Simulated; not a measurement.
# Alloy of AlAs and GaP (40 of 64 Al sites, 40 of 64 As sites exchanged), 128 atoms, part 2 of 2

unnamed code, PAW. Earlier steps stand in the parts before.

### 3 HSE06 single point

File in.yaml:

```yaml
crystal:
  lattice:
    - [0.000000, 11.060561, 11.060561]
    - [11.060561, 0.000000, 11.060561]
    - [11.060561, 11.060561, 0.000000]
  atoms:
    - { symbol: Ga, position: [0.003285, 0.003553, 0.995995] }
    - { symbol: Ga, position: [0.498348, 0.999060, 0.003755] }
    - { symbol: Ga, position: [0.000314, 0.499841, 0.999324] }
    - { symbol: Ga, position: [0.998669, 0.000168, 0.504548] }
    - { symbol: Ga, position: [0.247162, 0.248731, 0.255910] }
    - { symbol: Ga, position: [0.500995, 0.995191, 0.502111] }
    - { symbol: Ga, position: [0.748323, 0.249198, 0.255240] }
    - { symbol: Ga, position: [0.997790, 0.498071, 0.499369] }
    - { symbol: Ga, position: [0.249392, 0.255032, 0.747208] }
    - { symbol: Ga, position: [0.498517, 0.499694, 0.504377] }
    - { symbol: Ga, position: [0.754410, 0.246469, 0.745513] }
    - { symbol: Ga, position: [0.245767, 0.754028, 0.746402] }
    - { symbol: Ga, position: [0.248355, 0.248850, 0.998788] }
    - { symbol: Ga, position: [0.497409, 0.002665, 0.247746] }
    - { symbol: Ga, position: [0.750109, 0.250416, 0.000731] }
    - { symbol: Ga, position: [0.249109, 0.750440, 0.001249] }
    - { symbol: Ga, position: [0.999398, 0.000572, 0.750326] }
    - { symbol: Ga, position: [0.247967, 0.254811, 0.499125] }
    - { symbol: Ga, position: [0.501229, 0.996108, 0.752110] }
    - { symbol: Ga, position: [0.002887, 0.497440, 0.753302] }
    - { symbol: Ga, position: [0.501693, 0.501745, 0.745742] }
    - { symbol: Ga, position: [0.748877, 0.748204, 0.497622] }
    - { symbol: Ga, position: [0.501303, 0.245713, 0.000866] }
    - { symbol: Ga, position: [0.753046, 0.996917, 0.253685] }
    - { symbol: Ga, position: [0.999905, 0.249794, 0.500310] }
    - { symbol: Ga, position: [0.246202, 0.499019, 0.256432] }
    - { symbol: Ga, position: [0.503508, 0.749530, 0.999989] }
    - { symbol: Ga, position: [0.497152, 0.255482, 0.499656] }
    - { symbol: Ga, position: [0.753677, 0.499075, 0.249751] }
    - { symbol: Ga, position: [0.753213, 0.003405, 0.747097] }
    - { symbol: Ga, position: [0.248103, 0.498294, 0.748628] }
    - { symbol: Ga, position: [0.497731, 0.748555, 0.504051] }
    - { symbol: Ga, position: [0.753889, 0.501136, 0.743687] }
    - { symbol: Ga, position: [0.748322, 0.998257, 0.998416] }
    - { symbol: Ga, position: [0.747341, 0.502885, 0.005078] }
    - { symbol: Ga, position: [0.753478, 0.003703, 0.497434] }
    - { symbol: Ga, position: [0.005432, 0.249912, 0.746997] }
    - { symbol: Ga, position: [0.496535, 0.751527, 0.248311] }
    - { symbol: Ga, position: [0.494991, 0.253260, 0.746778] }
    - { symbol: Ga, position: [0.749781, 0.499292, 0.499860] }
    - { symbol: Al, position: [0.501827, 0.502452, 0.000539] }
    - { symbol: Al, position: [0.248375, 0.747710, 0.255526] }
    - { symbol: Al, position: [0.754376, 0.748465, 0.248400] }
    - { symbol: Al, position: [0.745883, 0.752779, 0.750871] }
    - { symbol: Al, position: [0.998132, 0.999002, 0.248676] }
    - { symbol: Al, position: [0.999890, 0.499131, 0.251046] }
    - { symbol: Al, position: [0.498119, 0.498675, 0.248601] }
    - { symbol: Al, position: [0.747559, 0.748791, 0.005711] }
    - { symbol: Al, position: [0.749638, 0.251264, 0.499762] }
    - { symbol: Al, position: [0.251046, 0.749066, 0.499907] }
    - { symbol: Al, position: [0.004634, 0.249448, 0.998092] }
    - { symbol: Al, position: [0.252868, 0.999443, 0.248552] }
    - { symbol: Al, position: [0.997968, 0.749255, 0.996786] }
    - { symbol: Al, position: [0.244121, 0.003117, 0.750793] }
    - { symbol: Al, position: [0.002840, 0.752950, 0.497874] }
    - { symbol: Al, position: [0.247182, 0.003146, 0.003635] }
    - { symbol: Al, position: [0.998762, 0.254087, 0.248669] }
    - { symbol: Al, position: [0.244113, 0.501705, 0.001587] }
    - { symbol: Al, position: [0.247790, 0.998383, 0.497449] }
    - { symbol: Al, position: [0.495770, 0.252373, 0.256085] }
    - { symbol: Al, position: [0.998552, 0.747275, 0.255532] }
    - { symbol: Al, position: [0.255046, 0.498211, 0.498643] }
    - { symbol: Al, position: [0.004462, 0.748000, 0.747498] }
    - { symbol: Al, position: [0.502488, 0.754082, 0.746352] }
    - { symbol: P, position: [0.062012, 0.063904, 0.062752] }
    - { symbol: P, position: [0.562376, 0.060718, 0.062617] }
    - { symbol: P, position: [0.058705, 0.562847, 0.063981] }
    - { symbol: P, position: [0.061291, 0.063120, 0.563926] }
    - { symbol: P, position: [0.309652, 0.313903, 0.314906] }
    - { symbol: P, position: [0.562662, 0.564227, 0.063333] }
    - { symbol: P, position: [0.812324, 0.313342, 0.313443] }
    - { symbol: P, position: [0.311549, 0.812656, 0.313531] }
    - { symbol: P, position: [0.310035, 0.313549, 0.812178] }
    - { symbol: P, position: [0.563396, 0.562642, 0.561463] }
    - { symbol: P, position: [0.812958, 0.811047, 0.313331] }
    - { symbol: P, position: [0.061055, 0.561231, 0.314217] }
    - { symbol: P, position: [0.060386, 0.064613, 0.811362] }
    - { symbol: P, position: [0.312190, 0.313858, 0.561996] }
    - { symbol: P, position: [0.812139, 0.812342, 0.062405] }
    - { symbol: P, position: [0.813581, 0.312629, 0.560489] }
    - { symbol: P, position: [0.063587, 0.561587, 0.813324] }
    - { symbol: P, position: [0.311749, 0.812393, 0.561533] }
    - { symbol: P, position: [0.062582, 0.313641, 0.061638] }
    - { symbol: P, position: [0.311598, 0.062918, 0.311901] }
    - { symbol: P, position: [0.812638, 0.063448, 0.312956] }
    - { symbol: P, position: [0.062289, 0.312684, 0.561544] }
    - { symbol: P, position: [0.312265, 0.561355, 0.313768] }
    - { symbol: P, position: [0.561380, 0.813161, 0.063479] }
    - { symbol: P, position: [0.561829, 0.313964, 0.562035] }
    - { symbol: P, position: [0.813685, 0.561550, 0.313420] }
    - { symbol: P, position: [0.813926, 0.061804, 0.811870] }
    - { symbol: P, position: [0.064414, 0.813537, 0.561831] }
    - { symbol: P, position: [0.563514, 0.810653, 0.561750] }
    - { symbol: P, position: [0.312476, 0.063277, 0.062949] }
    - { symbol: P, position: [0.061388, 0.312662, 0.314117] }
    - { symbol: P, position: [0.561856, 0.313174, 0.314335] }
    - { symbol: P, position: [0.813805, 0.562420, 0.064092] }
    - { symbol: P, position: [0.813418, 0.064599, 0.562041] }
    - { symbol: P, position: [0.062306, 0.812640, 0.312473] }
    - { symbol: P, position: [0.064631, 0.312188, 0.811605] }
    - { symbol: P, position: [0.312436, 0.562080, 0.563041] }
    - { symbol: P, position: [0.812552, 0.562606, 0.559285] }
    - { symbol: P, position: [0.061053, 0.814230, 0.810445] }
    - { symbol: P, position: [0.561401, 0.811914, 0.814550] }
    - { symbol: As, position: [0.562947, 0.064040, 0.561919] }
    - { symbol: As, position: [0.063929, 0.561445, 0.562215] }
    - { symbol: As, position: [0.815109, 0.311559, 0.810024] }
    - { symbol: As, position: [0.311924, 0.813488, 0.811089] }
    - { symbol: As, position: [0.813274, 0.812701, 0.813789] }
    - { symbol: As, position: [0.061604, 0.062806, 0.313027] }
    - { symbol: As, position: [0.310701, 0.310897, 0.064592] }
    - { symbol: As, position: [0.562696, 0.062054, 0.313003] }
    - { symbol: As, position: [0.813407, 0.312928, 0.064816] }
    - { symbol: As, position: [0.313073, 0.812770, 0.064886] }
    - { symbol: As, position: [0.562103, 0.561230, 0.312861] }
    - { symbol: As, position: [0.562511, 0.063178, 0.813018] }
    - { symbol: As, position: [0.564383, 0.564400, 0.810270] }
    - { symbol: As, position: [0.812070, 0.813621, 0.560595] }
    - { symbol: As, position: [0.560874, 0.312458, 0.065430] }
    - { symbol: As, position: [0.059527, 0.812822, 0.063533] }
    - { symbol: As, position: [0.310654, 0.064673, 0.813102] }
    - { symbol: As, position: [0.310868, 0.563702, 0.810448] }
    - { symbol: As, position: [0.812653, 0.562384, 0.814131] }
    - { symbol: As, position: [0.813154, 0.060717, 0.062763] }
    - { symbol: As, position: [0.311089, 0.561221, 0.065850] }
    - { symbol: As, position: [0.310258, 0.063671, 0.560818] }
    - { symbol: As, position: [0.562160, 0.812109, 0.312646] }
    - { symbol: As, position: [0.563579, 0.311382, 0.810145] }
kpoints:
  mp_grid: { grid: [1, 1, 1] }
hamiltonian:
  xc: hse06
scf:
  occupations: { method: fermi_dirac, width: 0.01 }
output:
  forces: true
  eigenvalues: true
  populations: true
  eigenstates: { kpoints: [[0, 0, 0]], e_range: [-6.0, 6.0], localisation: true }
```

Started as:

```console
$ dft run in.yaml --threads 8 --pin off --max-ram 118750MiB --runs-dir r --events-out ev --progress --plain --backend cuda --devices 0, --max-vram 170GiB
```

What it wrote:

```text
Pseudopotentials: kind: paw
Functional definition: HSE06
  parameter a = 0.25
  parameter omega = 0.11/bohr
  exchange = pbe_x - a*pbe_x_sr(omega) + a*exact_x_sr(omega)
  correlation = pbe_c
Crystal: 128 atoms, lattice volume = 2706.210 Å³
Basis set: ecut = 420 eV, 52873 PW (Γ), exchange–correlation on 216×216×216 points (8 copies of the dense FFT grid, shifted against one another)
Bands: 704, of which v1, the nominal top of the filled ones, is band 576 counted from 1 (575 counted from 0)
Symmetry: 1 space group operations
Space group: P1 (ITA 1), of the structure as read, at distance tolerance 1.4e-4 Å
k-points: 1
Non-local potential: Ga, projectors of the file, l = 0: 2, l = 1: 2, l = 2: 3, l = 3: 1
Non-local potential: Al, projectors of the file, l = 0: 2, l = 1: 2, l = 2: 1
Non-local potential: P, projectors of the file, l = 0: 2, l = 1: 2, l = 2: 2
Non-local potential: As, projectors of the file, l = 0: 2, l = 1: 2, l = 2: 3, l = 3: 1
PAW form: soft (Blöchl's): semilocal exchange-correlation on the pseudo side does not see the compensation charge
PAW frozen core: Ga, regenerated for the run's functional, and the local potential with it (the file was generated under x = pbe(κ = 0.804, μ = 0.2195149727645171), c = pbe(β = 0.06672455060314922))
PAW frozen core: Al, regenerated for the run's functional, and the local potential with it (the file was generated under x = pbe(κ = 0.804, μ = 0.2195149727645171), c = pbe(β = 0.06672455060314922))
PAW frozen core: P, regenerated for the run's functional, and the local potential with it (the file was generated under x = pbe(κ = 0.804, μ = 0.2195149727645171), c = pbe(β = 0.06672455060314922))
PAW frozen core: As, regenerated for the run's functional, and the local potential with it (the file was generated under x = pbe(κ = 0.804, μ = 0.2195149727645171), c = pbe(β = 0.06672455060314922))
PAW one-centre angular grid: Ga, 590 points (default); XC on 64 Gauss nodes
PAW one-centre angular grid: Al, 110 points (default); XC on 64 Gauss nodes
PAW one-centre angular grid: P, 110 points (default); XC on 64 Gauss nodes
PAW one-centre angular grid: As, 590 points (default); XC on 64 Gauss nodes
Initial density: superposition of atomic densities (neutral atoms: chi_scale 0, normalization atom), corrected by the library's trained network
Initial wavefunctions: pseudopotential atomic-orbital guess
Functional: x = pbe(κ = 0.804, μ = 0.2195149727645171), c = pbe(β = 0.06672455060314922), warm-up for x = pbe(κ = 0.804, μ = 0.2195149727645171) + 0.25 (exact − pbe) at short range (hse, ω = 0.20786987370883472 Å⁻¹), c = pbe(β = 0.06672455060314922); HSE06 as pw.x's `hse` composes it (authors' and Libxc's form: `xc: wpbeh`)
SCF iter   1: F=—  HF=-311044.581589 eV  |F-HF|=—  |Δ(HF+E_count)|=         —  Δρ=1.29e-3  dr2=9.49e-2  ethr=1.77e-3  ⟨swp⟩=20.0  Hψ=3216  notcnv=1
preconditioner: auto → none  [insulator: Δε(μ)=1.387 eV  Ē_g=12.754 eV  σ=0.010 eV  W_gap=1.00  n_scr=608 (ndim 8)  ℏωp=21.6 eV  f_vac=0.009  D(μ)=0.00/eV (n_scr^D=0)]
SCF iter   2: F=—  HF=-311044.586051 eV  |F-HF|=—  |Δ(HF+E_count)|=   4.46e-3  Δρ=5.64e-4  dr2=1.25e-2  ethr=8.24e-6  ⟨swp⟩=12.0  Hψ=2589  notcnv=0  defer=23
SCF iter   3: F=—  HF=-311044.586171 eV  |F-HF|=—  |Δ(HF+E_count)|=   1.20e-4  Δρ=2.74e-4  dr2=2.92e-3  ethr=1.09e-6  ⟨swp⟩=7.0  Hψ=1985  notcnv=0  defer=53
iter 4 solved again at ethr=1.35e-8 eV; its pass at ethr=2.53e-7 eV (dr2=1.56e-4 eV) is discarded
SCF iter   4: F=-311044.586679 eV  HF=-311044.586631 eV  |F-HF|=4.82e-5  |Δ(HF+E_count)|=   4.60e-4  Δρ=1.05e-4  dr2=1.73e-4  ethr=1.35e-8  ⟨swp⟩=6.0  Hψ=3538  notcnv=0  defer=18
SCF 1 stopped early in 4 iterations: F = -311044.586679 eV  dr2 = 1.73e-4
Initial density: handed on by an earlier stage of this run
Initial wavefunctions: those handed on with the density
Functional: x = pbe(κ = 0.804, μ = 0.2195149727645171) + 0.25 (exact − pbe) at short range (hse, ω = 0.20786987370883472 Å⁻¹), c = pbe(β = 0.06672455060314922); HSE06 as pw.x's `hse` composes it (authors' and Libxc's form: `xc: wpbeh`)
Exchange kernel: α = 0.2500, screened, ω = 0.2079 Å⁻¹, Wigner–Seitz truncation, v(0) = 1023.4996 eV·Å³, q-mesh 1×1×1, nearest image of the exchange supercell L = 15.64 Å, pair-density grid 60×60×60, without the augmentation charges, whose exchange is taken in its separable form (sized by the pseudopotential files, 90×90×90 at the most), smooth part of the exchange summed in real space on grids 60× [...]
Frozen-core exchange: fock
SCF iter   1: F=—  HF=-311129.850986 eV  |F-HF|=—  |Δ(HF+E_count)|=         —  Δρ=1.04e-2  dr2=1.21e0  ethr=1.50e-7  ⟨swp⟩=15.0  Hψ=4494  notcnv=0
preconditioner: auto → none  [insulator: Δε(μ)=2.024 eV  Ē_g=15.141 eV  σ=0.010 eV  W_gap=1.00  n_scr=608 (ndim 8)  ℏωp=21.6 eV  f_vac=0.010  D(μ)=0.00/eV (n_scr^D=0)]
SCF iter   2: F=—  HF=-311129.130349 eV  |F-HF|=—  |Δ(HF+E_count)|=   7.21e-1  Δρ=2.37e-3  dr2=1.51e-1  ethr=1.50e-7  ⟨swp⟩=6.0  Hψ=3375  notcnv=0
SCF iter   3: F=—  HF=-311129.516714 eV  |F-HF|=—  |Δ(HF+E_count)|=   3.86e-1  Δρ=2.63e-3  dr2=8.54e-2  ethr=1.50e-7  ⟨swp⟩=6.0  Hψ=3351  notcnv=0
SCF iter   4: F=—  HF=-311129.508574 eV  |F-HF|=—  |Δ(HF+E_count)|=   8.14e-3  Δρ=9.82e-4  dr2=3.34e-2  ethr=1.50e-7  ⟨swp⟩=5.0  Hψ=2846  notcnv=0
SCF iter   5: F=—  HF=-311129.513240 eV  |F-HF|=—  |Δ(HF+E_count)|=   4.67e-3  Δρ=5.39e-4  dr2=5.07e-2  ethr=1.50e-7  ⟨swp⟩=6.0  Hψ=2797  notcnv=0
SCF iter   6: F=—  HF=-311129.505834 eV  |F-HF|=—  |Δ(HF+E_count)|=   7.41e-3  Δρ=2.42e-4  dr2=9.01e-3  ethr=1.50e-7  ⟨swp⟩=10.0  Hψ=2264  notcnv=0
SCF iter   7: F=—  HF=-311129.516369 eV  |F-HF|=—  |Δ(HF+E_count)|=   1.05e-2  Δρ=2.43e-4  dr2=3.21e-3  ethr=1.50e-7  ⟨swp⟩=8.0  Hψ=2502  notcnv=0
SCF iter   8: F=—  HF=-311129.515529 eV  |F-HF|=—  |Δ(HF+E_count)|=   8.40e-4  Δρ=5.45e-5  dr2=2.24e-4  ethr=1.50e-7  ⟨swp⟩=3.0  Hψ=1568  notcnv=0
SCF iter   9: F=-311129.515469 eV  HF=-311129.515495 eV  |F-HF|=2.56e-5  |Δ(HF+E_count)|=   3.44e-5  Δρ=1.63e-5  dr2=7.73e-5  ethr=1.51e-8  ⟨swp⟩=4.0  Hψ=1475  notcnv=0
SCF 2 stopped early in 9 iterations: F = -311129.515469 eV  dr2 = 7.73e-5
  Residual-converged pass: ⟨swp⟩=4.0  Hψ=2306  notcnv=0  max |occ|·‖R‖ = 4.7e-6 eV (tolerance 6.7e-6 eV)  dr2=7.71e-5  dr2_onsite=1.04e-6  max |Δocc| = 0.0e0
[... from here the SCF cycle lines were not kept, up to the last twenty ...]
hybrid outer 1: dexx = +4.723e-1 eV, tail = 1.38e-3 eV
SCF iter   1: F=—  HF=-311129.513209 eV  |F-HF|=—  |Δ(HF+E_count)|=         —  Δρ=5.06e-5  dr2=1.90e-4  ethr=5.99e-7  ⟨swp⟩=15.0  Hψ=1912  notcnv=0
preconditioner: auto → none  [insulator: Δε(μ)=2.033 eV  Ē_g=14.994 eV  σ=0.010 eV  W_gap=1.00  n_scr=608 (ndim 8)  ℏωp=21.6 eV  f_vac=0.011  D(μ)=0.00/eV (n_scr^D=0)]
SCF iter   2: F=—  HF=-311129.513187 eV  |F-HF|=—  |Δ(HF+E_count)|=   2.13e-5  Δρ=2.28e-5  dr2=2.19e-5  ethr=1.47e-8  ⟨swp⟩=4.0  Hψ=1858  notcnv=0
SCF iter   3: F=—  HF=-311129.513223 eV  |F-HF|=—  |Δ(HF+E_count)|=   3.55e-5  Δρ=1.60e-5  dr2=1.17e-5  ethr=1.35e-9  ⟨swp⟩=8.0  Hψ=2114  notcnv=0  defer=4
SCF iter   4: F=—  HF=-311129.513221 eV  |F-HF|=—  |Δ(HF+E_count)|=   1.98e-6  Δρ=3.76e-6  dr2=3.79e-6  ethr=9.38e-10  ⟨swp⟩=6.0  Hψ=1503  notcnv=0  defer=1
SCF iter   5: F=—  HF=-311129.513220 eV  |F-HF|=—  |Δ(HF+E_count)|=   7.37e-7  Δρ=2.51e-6  dr2=4.37e-7  ethr=2.54e-10  ⟨swp⟩=6.0  Hψ=1541  notcnv=0
SCF iter   6: F=—  HF=-311129.513221 eV  |F-HF|=—  |Δ(HF+E_count)|=   1.18e-6  Δρ=2.13e-6  dr2=3.79e-7  ethr=2.38e-11  ⟨swp⟩=6.0  Hψ=2229  notcnv=0  defer=44
SCF iter   7: F=-311129.513221 eV  HF=-311129.513221 eV  |F-HF|=1.92e-8  |Δ(HF+E_count)|=   1.02e-7  Δρ=5.12e-7  dr2=2.61e-8  ethr=2.38e-11  ⟨swp⟩=9.0  Hψ=1571  notcnv=0  defer=3
SCF 3 converged in 7 iterations: F = -311129.513221 eV  dr2 = 2.61e-8
  Residual-converged pass: ⟨swp⟩=3.0  Hψ=1677  notcnv=0  max |occ|·‖R‖ = 3.3e-6 eV (tolerance 3.6e-6 eV)  dr2=2.80e-8  dr2_onsite=1.87e-9  max |Δocc| = 0.0e0
hybrid outer 2: dexx = +4.288e-5 eV, tail = 6.69e-7 eV, Δε = 4.44e-3 eV (about 1.25e-4 eV left of the loop's levels), ΔF = 1.59e-2 eV/Å (tail 2.00e-3)
SCF iter   1: F=—  HF=-311129.513217 eV  |F-HF|=—  |Δ(HF+E_count)|=         —  Δρ=1.26e-6  dr2=6.27e-8  ethr=2.90e-10  ⟨swp⟩=20.0  Hψ=2315  notcnv=4
preconditioner: auto → none  [insulator: Δε(μ)=2.034 eV  Ē_g=14.993 eV  σ=0.010 eV  W_gap=1.00  n_scr=608 (ndim 8)  ℏωp=21.6 eV  f_vac=0.011  D(μ)=0.00/eV (n_scr^D=0)]
SCF iter   2: F=—  HF=-311129.513217 eV  |F-HF|=—  |Δ(HF+E_count)|=   4.02e-9  Δρ=4.38e-7  dr2=4.21e-8  ethr=4.96e-12 (applied; sched 4.50e-12)  ⟨swp⟩=6.0  Hψ=1609  notcnv=0
SCF iter   3: F=-311129.513217 eV  HF=-311129.513217 eV  |F-HF|=2.21e-9  |Δ(HF+E_count)|=   6.29e-9  Δρ=2.42e-7  dr2=7.25e-9  ethr=5.28e-12 (applied; sched 2.71e-12)  ⟨swp⟩=3.0  Hψ=1329  notcnv=0
SCF 4 converged in 3 iterations: F = -311129.513217 eV  dr2 = 7.25e-9
  Residual-converged pass: ⟨swp⟩=3.0  Hψ=1351  notcnv=0  max |occ|·‖R‖ = 2.9e-6 eV (tolerance 3.4e-6 eV)  dr2=7.98e-9  dr2_onsite=2.71e-10  max |Δocc| = 0.0e0
hybrid outer 3: dexx = +2.054e-8 eV, tail = 1.54e-8 eV, Δε = 1.08e-4 eV (about 2.02e-5 eV left of the loop's levels), ΔF = 1.19e-4 eV/Å (tail 3.11e-4)
NSCF: frozen V_eff on 1 k-points
hybrid SCF converged: 3 outer / 19 inner (+4 warm-up), last move |dexx| = 2.05e-8 eV, tail = 1.54e-8 eV
Stability not checked: this state was not tested for a lower state beside it, because the functional holds exact exchange (a hybrid, or Hartree-Fock), whose exchange loop this test does not read (fock_operator; see scf.lower_state_search)
Free energy (F): -311129.513217 eV
Harris-Foulkes:  -311129.513217 eV  (|F-HF|=2.21e-9)
Internal energy: -311129.513217 eV  (E = F + TS)
E sigma→0 (E₀):  -311129.513217 eV
Fermi energy:    7.461092 eV
--- Per-component energies (eV) ---
  E_band       = -11312.611781
  E_kinetic    = 10468.344004
  E_local      = -161742.893003  (includes V_loc(G=0)·N_el)
  E_nonlocal   = 2546.968790
  E_hartree    = 79487.955356
  E_xc         = -6548.224645
  E_vxc        = -5941.054641  (∫ρ·V_xc dr)
  E_exx        = -3812.677619  (= α·E_x^exact, valence–valence)
  E_paw        = -155472.467572  (= ΣΔE_a)
  E_vpaw       = -7994.526091  (= ΣTr[D̂ρ^β])
  E_aug_tail   = -0.004685  (compensation charges beyond the density's cutoff)
  E_ewald      = -76038.655375
  E_core_change = -17.858446  (= ΣΔE_core)
  E_smearing   = -0.000000  (= −TS)
  E_closure    = -0.000021  (closes the sum)
  Σ components = -311129.513217   (vs F -311129.513217, Δ=5.82e-11)
--- Forces (eV/Å), atoms counted from 1 ---
  atom   1  Ga     0.01747128    -0.00170340    -0.05148605
  atom   2  Ga    -0.04191975    -0.05858945     0.00230360
[... 72 atoms left out ...]
  atom  75  P     -0.10179394     0.02015264     0.02570472
[... 12 atoms left out ...]
  atom  88  P     -0.05974147     0.06407034     0.06834669
[... 1 atom left out ...]
  atom  90  P     -0.03619052     0.00353122     0.09640829
[... 3 atoms left out ...]
  atom  94  P      0.01528513     0.02606733    -0.09303201
[... 2 atoms left out ...]
  atom  97  P      0.07653965    -0.04953619     0.04768345
  atom  98  P      0.04285165    -0.06102899     0.07541855
[... 5 atoms left out ...]
  atom 104  P     -0.09260940     0.00315748     0.03706009
[... 17 atoms left out ...]
  atom 122  As     0.05760259     0.04482416    -0.06436294
[... 6 atoms left out ...]
  max |Σ_I F_I| component: 7.33e-5 eV/Å
--- Band table (eV) ---
  k-point 0: bands = [... 564 lower levels ..., "5.7831", "5.8040", "5.8191", "5.8278", "5.8419", "5.8489", "5.8666", "5.8985", "5.9112", "6.4109", "6.4209", "6.4436", "8.4773", "8.5807", "8.5883", "8.7988", "8.8772", "8.9293", "8.9513", "8.9784", "9.0167", "9.0495", "9.1778", "9.2665", ... 116 higher levels ...]
--- Löwdin populations: 128 sites ---
  site symbol       q [e]
     0     Ga     12.8824
     1     Ga     12.8833
[... 126 atoms left out ...]
  spilling = 0.002866 (of n_electrons = 1152.000000)
```

Wall time 1.9 min (1 × NVIDIA GB200 with 8 threads of Arm Neoverse-V2, shared host); peak host memory 11 GiB.

At the Γ point alone the filled levels end at 6.444 eV and the empty ones begin at 8.477 eV, a spacing of 2.03 eV.

The states next to the gap (eigenstates.tsv), from the top filled level:

| level (eV) | spin | filling | atoms sharing it | main element | its share | largest atom |
| --- | --- | --- | --- | --- | --- | --- |
| -0.03 | both | 2.00 | 86.5 | P | 0.39 | – |
| -0.02 | both | 2.00 | 84.4 | P | 0.38 | – |
| 0.00 | both | 2.00 | 80.1 | As | 0.41 | – |
| 2.03 | both | 0.00 | 109.5 | Ga | 0.34 | – |
| 2.14 | both | 0.00 | 112.1 | Ga | 0.34 | – |
| 2.14 | both | 0.00 | 114.3 | Ga | 0.35 | – |
| 2.36 | both | 0.00 | 56.9 | Ga | 0.37 | – |
| 2.43 | both | 0.00 | 81.0 | Ga | 0.38 | – |

On these atoms HSE06 leaves forces up to 0.11 eV/Å (on P88), as they were relaxed at another level of theory (and may have been on other k points).

### 4 Results

This closing draws on all 2 parts. Changes of volume or cell count from the first structure of part 1.

| level | time | k points | top filled to lowest empty (eV) |
| --- | --- | --- | --- |
| PBEsol, relaxation | 6.5 s (GPU) | (½, ½, ½) | 1.74 |
| HSE06 | 1.9 min (GPU) | Γ | 2.03 |

| quantity | value |
| --- | --- |
| relaxation | 4 recorded steps, 1.97 eV gained |
| largest shift | 0.11 Å (Al54 and others alike) |
| relaxed cell | a = 15.642 Å, b = 15.642 Å, c = 15.642 Å, α = 60.00°, β = 60.00°, γ = 60.00° |
| mean bonds | Al–As 2.438, Al–P 2.375, As–Ga 2.433, Ga–P 2.369 Å |

**In words.** Relaxation gains 1.97 eV, with shifts up to 0.11 Å (Al54 and others alike), while the volume changes by +0.1 %. Part of this undoes the random shake of the start. The mean lengths of the listed bonds run from Ga–P 2.37 Å to Al–As 2.44 Å. Rows on different k points differ by sampling as well as by level. Spin–orbit coupling is left out, which matters for the band edges of the heavier elements here. With one k point the spacing samples only the states that fold onto it, so it can exceed the gap over the zone.
